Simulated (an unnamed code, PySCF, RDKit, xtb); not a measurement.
**NbN2H3Cl2: which of the isomers drawn lies lowest?**

A sample of isomers of NbN2H3Cl2 is drawn. Aim: find which of them has the lowest free energy at 298.15 K, then its properties. The sample is small against all isomers, and the most stable one of this formula need not be in it. One structure proposed beforehand is put among the starts (marked given), to see whether the search confirms or beats it.

Plan: many cheap relaxations first (GFN2-xTB), then density-functional screening, relaxation at PBE0-D4/def2-SVP, vibrations and a final energy. The numbers are computed, not measured.

1 further run of the same task is left out (set aside as unsound or not needed).

## Step 1: Drawing up candidates

Isomers were drawn by moving bonds and hydrogen atoms under normal valences; this is a sample, not all of them. O–O, O–halogen and N–halogen bonds and N–N–N chains are not drawn. That gives 1 candidate.

```
label                      SMILES     spin
 c836  [NH]=[Nb]([NH2])([Cl])[Cl]  singlet
```

Candidates are built by distance geometry, with a force field where one applies, in up to four conformers (letters a to d). 6 more come from a given structure, shaken or with two atoms exchanged.

## Step 2: Cheap relaxation of all starts

All 8 starts are relaxed the same way. One of them, c817 (given structure shaken), in full:

The input, start.xyz:

```xyz
8
c817
Cl    -2.112117    -1.070166    -2.090430
Cl     1.020205     1.855277    -1.733684
N     -1.488871     1.122965     0.783991
N      0.344611    -1.363356     0.429602
Nb    -0.151336     0.380383    -0.712340
H     -0.885826     1.335609     1.367670
H      1.138209    -0.243490     1.579101
H      1.553876    -1.536439    -0.412910
```

Started as:

```console
$ xtb start.xyz --gfn 2 --opt
```

The log of the run (excerpt; [...] marks lines left out):

```text
* xtb version 6.7.1
[...]
          :  # basis functions                  41          :
[...]
          :  # electrons                        32          :
[...]
          :  Hamiltonian                  GFN2-xTB          :
[...]
          :  net charge                          0          :
          :  unpaired electrons                  0          :
[...]
   *** convergence criteria satisfied after 73 iterations ***
[...]
   *** GEOMETRY OPTIMIZATION CONVERGED AFTER 29 ITERATIONS ***
[...]
   *** convergence criteria satisfied after 3 iterations ***
[...]
         ::                     SUMMARY                     ::
         :::::::::::::::::::::::::::::::::::::::::::::::::::::
         :: total energy             -18.434351600920 Eh    ::
         :: gradient norm              0.000909339371 Eh/a0 ::
         :: HOMO-LUMO gap              3.306587879748 eV    ::
         ::.................................................::
         :: SCC energy               -18.535641799738 Eh    ::
         :: -> isotropic ES            0.037976928442 Eh    ::
         :: -> anisotropic ES         -0.000238470117 Eh    ::
         :: -> anisotropic XC         -0.005078243744 Eh    ::
         :: -> dispersion             -0.006703694353 Eh    ::
         :: repulsion energy           0.101290198818 Eh    ::
         :: add. restraining           0.000000000000 Eh    ::
         :: total charge              -0.000000000000 e     ::
         :::::::::::::::::::::::::::::::::::::::::::::::::::::
[...]
        16        2.0000           -0.4119263             -11.2091 (HOMO)
        17                         -0.2904114              -7.9025 (LUMO)
[...]
     #   Z          covCN         q      C6AA      α(0)
     1  17          0.768    -0.167   104.221    15.616
     2  17          0.768    -0.168   104.239    15.618
     3   7          1.643    -0.282    27.872     7.786
     4   7          2.502    -0.320    28.279     7.897
     5  41          3.120     0.306   356.664    39.761
     6   1          0.861     0.227     0.976     1.548
     7   1          0.863     0.208     1.068     1.619
     8   1          0.872     0.196     1.127     1.662
[...]
     #   Z sym  total        # sym  WBO       # sym  WBO       # sym  WBO
 ---------------------------------------------------------------------------
     1  17      1.460 --     5      1.222
     2  17      1.459 --     5      1.221
     3   7      3.533 --     5      2.444     6      0.874
     4   7      3.378 --     5      1.374     7      0.905     8      0.896
     5  41      6.437 --     3      2.444     4      1.374     1      1.222
                             2      1.221
     6   1      0.948 --     3      0.874
     7   1      0.957 --     4      0.905
     8   1      0.962 --     4      0.896
 ---------------------------------------------------------------------------
[...]
molecular dipole:
                 x           y           z       tot (Debye)
 q only:        0.473      -0.436       1.368
   full:        0.755      -0.798      -0.043       2.794
molecular quadrupole (traceless):
[...]
          | TOTAL ENERGY              -18.434351600920 Eh   |
          | GRADIENT NORM               0.000909339371 Eh/α |
          | HOMO-LUMO GAP               3.306587879748 eV   |
           -------------------------------------------------
[...]
```

## Step 3: The minima found

8 of the 8 relaxations converged; 3 ended on a minimum already found. 5 distinct structures remain:

```csv
label,start,SMILES after,spin,energy (kcal/mol),note
c781,altered,[NH2][N][NbH]([Cl])[Cl] ‡,singlet,0.0,
c836a,given,[NH]=[Nb]([NH2])([Cl])[Cl],singlet,9.5,
c734,altered,[NH2][N][NbH]([Cl])[Cl] ‡,triplet,31.5,
c037,altered,[NH]=[Nb]([NH2])([Cl])[Cl],triplet,60.8,
c700,altered,[ClH].[N][Nb]([NH2])[Cl] ‡,singlet,82.5,loosely bound
```

‡ marks the bonded skeleton alone, with all bonds drawn single: no Lewis structure was assigned that passes a check against the bond lengths.

GFN2-xTB has no spin polarisation, so it can't rank spin states and is rough for open shells.

## Step 4: Second filter: single points

A choice of the minima (the low ones first, few conformers of a pattern, up to a cap) and the lowest that fell apart get a single point at r2SCAN-D4/def2-SVP on the tight-binding geometry, and one at HF/STO-3G for comparison. The first, c836a:

The input, input.yaml:

```yaml
crystal:
  periodic: [false, false, false]
  atoms:
    - {symbol: Cl, position_ang: [-1.735794, -0.525298, -1.873300]}
    - {symbol: Cl, position_ang: [1.087256, 1.570121, -1.784787]}
    - {symbol: "N", position_ang: [-0.884020, 1.166453, 0.869056]}
    - {symbol: N, position_ang: [0.826827, -1.123778, 0.390055]}
    - {symbol: Nb, position_ang: [-0.193303, 0.289255, -0.496783]}
    - {symbol: H, position_ang: [-1.319415, 1.720063, 1.606466]}
    - {symbol: H, position_ang: [0.955622, -1.334207, 1.379215]}
    - {symbol: H, position_ang: [1.354927, -1.819609, -0.145822]}
basis:
  gaussian:
    orbitals: def2-SVP
hamiltonian:
  xc: {name: r2SCAN}
  dispersion: d4
scf:
  lower_state_search: "off"
output: {orbitals: {seedname: orbitals}}
```

Started as:

```console
$ dft run input.yaml --threads 2 --pin off --max-ram 5220MiB --events-out events.jsonl --progress --plain --runs-dir runs
```

The log of the run (excerpt; [...] marks lines left out):

```text
Warning: RAYON_NUM_THREADS=2 ignored (pool sized by the plan → 2); use --threads N
Functional definition: r2SCAN
  name "r2SCAN"
[...]
1185 factors; their error is unknown
[...]
mean field -29617.83838112 eV, -1088.4354848142 hartree, gradient 9.3e-6 eV, S^2 0.000000; 0 other end points of the search recorded, 0 dependent functions left out
reference -29617.83840844 eV, -1088.4354858181 hartree; 32, 32 occupied and 78, 78 virtual orbitals, 1185 factors
Total energy: -29617.89962111 eV, -1088.4377353425 hartree
Checks for a lower state left out: stability, starts, cluster_reference, orbital_swaps, neighbouring_geometries, increment
```

Wall time 2.9 s (2 threads of Arm Neoverse V1, shared host).

Relative energies in kcal/mol, each column from its lowest structure that stays in one piece:

```
label                      SMILES     spin  GFN2-xTB  HF/STO-3G  r2SCAN-D4/def2-SVP
c836a  [NH]=[Nb]([NH2])([Cl])[Cl]  singlet       9.5        0.0                 0.0
 c781   [NH2][N][NbH]([Cl])[Cl] ‡  singlet       0.0       58.6                57.9
 c037  [NH]=[Nb]([NH2])([Cl])[Cl]  triplet      60.8       64.3                82.1
 c734   [NH2][N][NbH]([Cl])[Cl] ‡  triplet      31.5       94.6               105.1
```

‡ marks the bonded skeleton alone, with all bonds drawn single: no Lewis structure was assigned that passes a check against the bond lengths.

## Step 5: Third filter: density-functional geometries

3 candidates are relaxed at PBE0-D4/def2-SVP (chosen among the lowest in one piece, with other spins of them). The first, c836a:

input.yaml: that of step 4 with these lines changed.

```diff
@@ -12,9 +12,5 @@
 basis:
-  gaussian:
-    orbitals: def2-SVP
-hamiltonian:
-  xc: {name: r2SCAN}
-  dispersion: d4
-scf:
-  lower_state_search: "off"
-output: {orbitals: {seedname: orbitals}}
+  gaussian: {orbitals: def2-SVP}
+scf: {lower_state_search: off}
+relax: {f_tol: 0.003}
+hamiltonian: {xc: {name: PBE0}, dispersion: d4}
```

Started as:

```console
$ dft run input.yaml --threads 2 --pin off --max-ram 5220MiB --events-out events.jsonl --progress --plain --runs-dir runs
```

The log of the run (excerpt; [...] marks lines left out):

```text
Warning: RAYON_NUM_THREADS=2 ignored (pool sized by the plan → 2); use --threads N
[...]
Functional definition: PBE0
  name "PBE0"
[...]
1175 factors; integrals over basis functions are off by at most 3.2e-4 eV
[...]
mean field -29607.87231284 eV, -1088.0692385602 hartree, gradient 2.9e-6 eV, S^2 0.000000; 0 other end points of the search recorded, 0 dependent functions left out
[...]
reference -29607.87236972 eV, -1088.0692406506 hartree; 32, 32 occupied and 78, 78 virtual orbitals, 1175 factors
relax step   1: F+E_penalty+E_count = -29608.09183329 eV  Δ(F+E_penalty+E_count) = +0.000e0 eV  max|allowed force component| = 3.202e0 eV/Å  Δτ_max = 0.0000 Å  (18 SCF iters, accepted)
[...]
relax step   3: F+E_penalty+E_count = -29608.32349100 eV  Δ(F+E_penalty+E_count) = -1.721e-2 eV  max|allowed force component| = 9.953e-2 eV/Å  Δτ_max = 0.0667 Å  (23 SCF iters, accepted)
[...]
Total energy: -29608.32531068 eV, -1088.0858859237 hartree
Atom 0 at    -1.879713    -0.631290    -1.799865 Å, force    -0.000067     0.000079     0.000088 eV/Å
Atom 1 at     1.228115     1.672357    -1.704111 Å, force    -0.000073     0.000098     0.000138 eV/Å
Atom 2 at    -0.864141     1.138952     0.840701 Å, force     0.000101    -0.000297     0.000208 eV/Å
Atom 3 at     0.828025    -1.124198     0.367015 Å, force     0.000321    -0.000322    -0.000975 eV/Å
Atom 4 at    -0.187615     0.282035    -0.499307 Å, force    -0.000057     0.000065    -0.000934 eV/Å
Atom 5 at    -1.314001     1.716334     1.545643 Å, force    -0.000217     0.000449     0.000037 eV/Å
Atom 6 at     0.926024    -1.297846     1.362850 Å, force     0.000259    -0.000413     0.001288 eV/Å
Atom 7 at     1.355406    -1.813345    -0.168825 Å, force    -0.000268     0.000339     0.000150 eV/Å
Dipole moment:     0.209851    -0.307317     0.580941 e Å
Checks for a lower state left out: stability, starts, cluster_reference, orbital_swaps, neighbouring_geometries, increment
```

Wall time 30 s (2 threads of Arm Neoverse V1, shared host).

Energy change by step (eV): 0.0000, -0.2144, -0.2317, -0.2327, -0.2331, -0.2331, -0.2334, -0.2334, -0.2334, -0.2334, -0.2334.

After the run. Bond lengths: Cl1–Nb5 2.321 Å, Cl2–Nb5 2.321 Å, N3–Nb5 1.728 Å, N4–Nb5 1.939 Å, N3–H6 1.016 Å, N4–H7 1.016 Å, N4–H8 1.020 Å. Angles: Cl1–Nb5–Cl2 112.9°, Cl1–Nb5–N3 110.1°, Cl1–Nb5–N4 110.3°, Cl2–Nb5–N3 110.1°, Cl2–Nb5–N4 110.3°, N3–Nb5–N4 102.6°, Nb5–N3–H6 173.1°, Nb5–N4–H7 127.8°, Nb5–N4–H8 121.7°, H7–N4–H8 110.5°.

## Step 6: The relaxed candidates

```csv
label,spin,r2SCAN-D4/def2-SVP (kcal/mol),"PBE0-D4/def2-SVP, relaxed (kcal/mol)",time
c836a,singlet,0.0,0.0,30 s
c781,singlet,57.9,54.0,29 s
c037,triplet,82.1,64.4,3.3 min
```

c836a: Bond lengths: Cl1–Nb5 2.321 Å, Cl2–Nb5 2.321 Å, N3–Nb5 1.728 Å, N4–Nb5 1.939 Å, N3–H6 1.016 Å, N4–H7 1.016 Å, N4–H8 1.020 Å. Angles: Cl1–Nb5–Cl2 112.9°, Cl1–Nb5–N3 110.1°, Cl1–Nb5–N4 110.3°, Cl2–Nb5–N3 110.1°, Cl2–Nb5–N4 110.3°, N3–Nb5–N4 102.6°, Nb5–N3–H6 173.1°, Nb5–N4–H7 127.8°, Nb5–N4–H8 121.7°, H7–N4–H8 110.5°.

c781: Bond lengths: N3–N4 1.318 Å, Cl1–Nb5 2.306 Å, Cl2–Nb5 2.306 Å, N3–Nb5 1.746 Å, Nb5–H6 1.748 Å, N4–H7 1.018 Å, N4–H8 1.018 Å. Angles: N4–N3–Nb5 180.0°, Cl1–Nb5–Cl2 124.9°, Cl1–Nb5–N3 109.0°, Cl2–Nb5–N3 109.0°, N3–N4–H7 114.5°, N3–N4–H8 114.5°, Cl1–Nb5–H6 107.8°, Cl2–Nb5–H6 107.8°, N3–Nb5–H6 93.9°, H7–N4–H8 113.5°.

c037: Bond lengths: Cl1–Nb5 2.342 Å, Cl2–Nb5 2.353 Å, N3–Nb5 1.843 Å, N4–Nb5 1.992 Å, N3–H6 1.017 Å, N4–H7 1.021 Å, N4–H8 1.023 Å. Angles: Cl1–Nb5–Cl2 117.1°, Cl1–Nb5–N3 117.7°, Cl1–Nb5–N4 112.0°, Cl2–Nb5–N3 118.4°, Cl2–Nb5–N4 94.1°, N3–Nb5–N4 90.1°, Nb5–N3–H6 172.3°, Nb5–N4–H7 125.8°, Nb5–N4–H8 124.1°, H7–N4–H8 110.1°.

## Step 7: Vibrations and thermal terms

The lowest few in one piece go on as finalists. Harmonic vibrations at PBE0-D4/def2-SVP test each finalist and give the zero-point energy and the thermal terms. The first, c836a:

The input, input.yaml:

```yaml
crystal:
  periodic: [false, false, false]
  atoms:
    - symbol: Cl
      position_ang: [-1.879713, -0.631290, -1.799865]
    - symbol: Cl
      position_ang: [1.228115, 1.672357, -1.704111]
    - symbol: N
      position_ang: [-0.864141, 1.138952, 0.840701]
    - symbol: "N"
      position_ang: [0.828025, -1.124198, 0.367015]
    - symbol: Nb
      position_ang: [-0.187615, 0.282035, -0.499307]
    - symbol: H
      position_ang: [-1.314001, 1.716334, 1.545643]
    - symbol: H
      position_ang: [0.926024, -1.297846, 1.362850]
    - symbol: H
      position_ang: [1.355406, -1.813345, -0.168825]
basis:
  gaussian:
    orbitals: def2-SVP
hamiltonian:
  xc: pbe0
  dispersion: d4
scf:
  lower_state_search: "off"
phonons: {}
```

Started as:

```console
$ dft run input.yaml --threads 2 --pin off --max-ram 5220MiB --events-out events.jsonl --progress --plain --runs-dir runs
```

The log of the run (excerpt; [...] marks lines left out):

```text
Warning: RAYON_NUM_THREADS=2 ignored (pool sized by the plan → 2); use --threads N
Functional definition: PBE0
  name "PBE0"
[...]
1171 factors; integrals over basis functions are off by at most 3.2e-4 eV
[...]
mean field -29608.10962832 eV, -1088.0779597434 hartree, gradient 4.3e-6 eV, S^2 0.000000; 0 other end points of the search recorded, 0 dependent functions left out
[...]
reference -29608.10968572 eV, -1088.0779618527 hartree; 32, 32 occupied and 78, 78 virtual orbitals, 1171 factors
[...]
1171 factors; integrals over basis functions are off by at most 3.2e-4 eV
mean field -29608.10954482 eV, -1088.0779566748 hartree, gradient 2.3e-6 eV, S^2 0.000000; 0 other end points of the search recorded, 0 dependent functions left out
[...]
reference -29608.10960222 eV, -1088.0779587841 hartree; 32, 32 occupied and 78, 78 virtual orbitals, 1171 factors
[...]
Atom 1 at     1.228115     1.672357    -1.704111 Å, force    -0.000027    -0.000046     0.000109 eV/Å
Atom 2 at    -0.864141     1.138952     0.840701 Å, force     0.000126    -0.000322     0.000629 eV/Å
Atom 3 at     0.828025    -1.124198     0.367015 Å, force     0.000294    -0.000288    -0.000880 eV/Å
Atom 4 at    -0.187615     0.282035    -0.499307 Å, force    -0.000255     0.000325    -0.001339 eV/Å
Atom 5 at    -1.314001     1.716334     1.545643 Å, force    -0.000209     0.000441     0.000023 eV/Å
Atom 6 at     0.926024    -1.297846     1.362850 Å, force     0.000265    -0.000421     0.001270 eV/Å
Atom 7 at     1.355406    -1.813345    -0.168825 Å, force    -0.000257     0.000324     0.000139 eV/Å
Dipole moment:     0.209850    -0.307317     0.580942 e Å
Vibrations: 103.01 141.19 149.08 182.67 244.39 385.86 408.41 462.56 536.19 571.56 573.67 638.51 739.73 1044.63 1507.74 3558.09 3658.17 3679.37 cm⁻¹, zero-point energy 1.152114 eV
Checks for a lower state left out: stability, starts, cluster_reference, orbital_swaps, neighbouring_geometries, increment
```

It took 2 min on 2 threads of Arm Neoverse V1, shared host.

## Step 8: Zero-point energy and free-energy terms

At 298.15 K and 1 atm, ideal gas, rigid rotor and harmonic oscillator:

```csv
label,SMILES,spin,point group,lowest mode (cm⁻¹),zero-point (kcal/mol),G − E (kcal/mol)
c836a,[NH]=[Nb]([NH2])([Cl])[Cl],singlet,Cs,103,26.6,5.6
c781,[NH2][N][NbH]([Cl])[Cl] ‡,singlet,Cs,82,25.5,4.1
c037,[NH]=[Nb]([NH2])([Cl])[Cl],triplet,C1,55,25.1,1.9
```

Chiral structures get −RT ln 2 for their mirror image.

‡ marks the bonded skeleton alone, with all bonds drawn single: no Lewis structure was assigned that passes a check against the bond lengths.

## Step 9: Last filter: a higher level

Each finalist gets a single point at CCSD(T)/def2-SVP.

c836a, CCSD(T)/def2-SVP:

input.yaml: that of step 7 with these lines changed.

```diff
@@ -9,3 +9,3 @@
       position_ang: [-0.864141, 1.138952, 0.840701]
-    - symbol: "N"
+    - symbol: N
       position_ang: [0.828025, -1.124198, 0.367015]
@@ -20,9 +20,3 @@
 basis:
-  gaussian:
-    orbitals: def2-SVP
-hamiltonian:
-  xc: pbe0
-  dispersion: d4
-scf:
-  lower_state_search: "off"
-phonons: {}
+  gaussian: {orbitals: def2-SVP}
+correlation: {method: ccsd_t, frozen_orbitals: {Nb: 0, Cl: 5, H: 0, "N": 1}}
```

Started as:

```console
$ dft run input.yaml --threads 2 --pin off --max-ram 5220MiB --events-out events.jsonl --progress --plain --runs-dir runs
```

The log of the run (excerpt; [...] marks lines left out):

```text
Warning: RAYON_NUM_THREADS=2 ignored (pool sized by the plan → 2); use --threads N
Functional definition: HF
  name "HF"
[...]
1086 factors; integrals over basis functions are off by at most 1.2e-3 eV
[...]
mean field -29546.48774524 eV, -1085.8133973090 hartree, gradient 1.7e-6 eV, S^2 0.000000; 0 other end points of the search recorded, 0 dependent functions left out
12 core orbitals not correlated: weight in the atoms' cores, before any rotation towards them, 1.000 or more for the frozen orbitals, at most 0.000 for the correlated occupied ones
reference -29546.48774524 eV, -1085.8133973090 hartree; 20, 20 occupied and 78, 78 virtual orbitals, 1086 factors
second order -26.02971731 eV of doubles, -0.00000000 eV of singles
cycle   1  -24.74796060 eV  change     1.3e0 eV  update   2.3e-1
[...]
cycle  12  -26.01737774 eV  change   -7.4e-6 eV  update   9.9e-6
perturbative correction -1.16331555 eV, -0.0427510580 hartree
Total energy: -29573.66843854 eV, -1086.8122693639 hartree
```

It took 20 s on 2 threads of Arm Neoverse V1, shared host; peak memory 0.57 GiB.

## Step 10: c836a at MP2/def2-TZVPP

input.yaml: that of step 9 with these lines changed.

```diff
@@ -1 +1,3 @@
+basis:
+  gaussian: {orbitals: def2-TZVPP}
 crystal:
@@ -9,3 +11,3 @@
       position_ang: [-0.864141, 1.138952, 0.840701]
-    - symbol: N
+    - symbol: "N"
       position_ang: [0.828025, -1.124198, 0.367015]
@@ -19,4 +21,2 @@
       position_ang: [1.355406, -1.813345, -0.168825]
-basis:
-  gaussian: {orbitals: def2-SVP}
-correlation: {method: ccsd_t, frozen_orbitals: {Nb: 0, Cl: 5, H: 0, "N": 1}}
+correlation: {method: mp2, frozen_orbitals: {Nb: 0, Cl: 5, H: 0, "N": 1}}
```

Started as:

```console
$ dft run input.yaml --threads 2 --pin off --max-ram 5220MiB --events-out events.jsonl --progress --plain --runs-dir runs
```

The log of the run:

```text
Warning: RAYON_NUM_THREADS=2 ignored (pool sized by the plan → 2); use --threads N
Functional definition: HF
  name "HF"
  exchange = exact_x
  correlation = 0
1504 factors; integrals over basis functions are off by at most 9.6e-4 eV
mean field evaluation 1: about -29550.3469 eV, gradient 6.6e1 eV
mean field evaluation 2: about -29550.5461 eV, gradient 6.6e1 eV
mean field evaluation 4: about -29558.9818 eV, gradient 9.6e0 eV
mean field evaluation 8: about -29559.2194 eV, gradient 9.9e-1 eV
mean field evaluation 16: about -29559.2223 eV, gradient 2.9e-6 eV
mean field -29559.22230954 eV, -1086.2813839150 hartree, gradient 2.9e-6 eV, S^2 0.000000; 0 other end points of the search recorded, 0 dependent functions left out
12 core orbitals not correlated: weight in the atoms' cores, before any rotation towards them, 1.000 or more for the frozen orbitals, at most 0.000 for the correlated occupied ones
reference -29559.22230954 eV, -1086.2813839150 hartree; 20, 20 occupied and 212, 212 virtual orbitals, 1504 factors
second order -35.04302812 eV of doubles, -0.00000000 eV of singles
Total energy: -29594.26533766 eV, -1087.5691914455 hartree
```

Run time: 7.8 s. Hardware: 2 threads of Arm Neoverse V1, shared host; peak memory 0.59 GiB.

## Step 11: c781 at CCSD(T)/def2-SVP

The input, input.yaml:

```yaml
crystal:
  periodic: [false, false, false]
  atoms:
    - symbol: Cl
      position_ang: [-2.303758, 0.021589, -1.846531]
    - symbol: Cl
      position_ang: [0.812198, 2.584738, -1.184258]
    - symbol: "N"
      position_ang: [0.229572, -0.340896, 0.258861]
    - symbol: "N"
      position_ang: [0.903929, -1.311289, 0.842903]
    - symbol: Nb
      position_ang: [-0.663243, 0.944345, -0.514861]
    - symbol: H
      position_ang: [-1.416616, 1.475364, 0.970059]
    - symbol: H
      position_ang: [1.913941, -1.181376, 0.846989]
    - symbol: H
      position_ang: [0.616077, -2.249475, 0.570937]
basis:
  gaussian: {orbitals: def2-SVP}
correlation: {method: ccsd_t, frozen_orbitals: {Nb: 0, Cl: 5, H: 0, "N": 1}}
```

Started as:

```console
$ dft run input.yaml --threads 2 --pin off --max-ram 5220MiB --events-out events.jsonl --progress --plain --runs-dir runs
```

The log of the run (excerpt; [...] marks lines left out):

```text
Warning: RAYON_NUM_THREADS=2 ignored (pool sized by the plan → 2); use --threads N
Functional definition: HF
  name "HF"
[...]
1086 factors; integrals over basis functions are off by at most 1.3e-3 eV
[...]
mean field -29544.04982860 eV, -1085.7238055250 hartree, gradient 9.6e-6 eV, S^2 0.000000; 0 other end points of the search recorded, 0 dependent functions left out; unrestricted orbitals would lower it
12 core orbitals not correlated: weight in the atoms' cores, before any rotation towards them, 1.000 or more for the frozen orbitals, at most 0.000 for the correlated occupied ones
reference -29544.04982860 eV, -1085.7238055250 hartree; 20, 20 occupied and 78, 78 virtual orbitals, 1086 factors
second order -25.87649406 eV of doubles, -0.00000000 eV of singles
cycle   1  -24.76192770 eV  change     1.1e0 eV  update   2.2e-1
[...]
cycle  12  -26.03665096 eV  change   -1.2e-5 eV  update   3.7e-5
perturbative correction -1.12415146 eV, -0.0413118041 hartree
Total energy: -29571.21063102 eV, -1086.7219466036 hartree
```

It took 20 s on 2 threads of Arm Neoverse V1, shared host; peak memory 0.57 GiB.

For c781 the log finds that unrestricted Hartree-Fock orbitals lie lower, a sign to watch the closed-shell reference there.

[end of part 1 of 2]
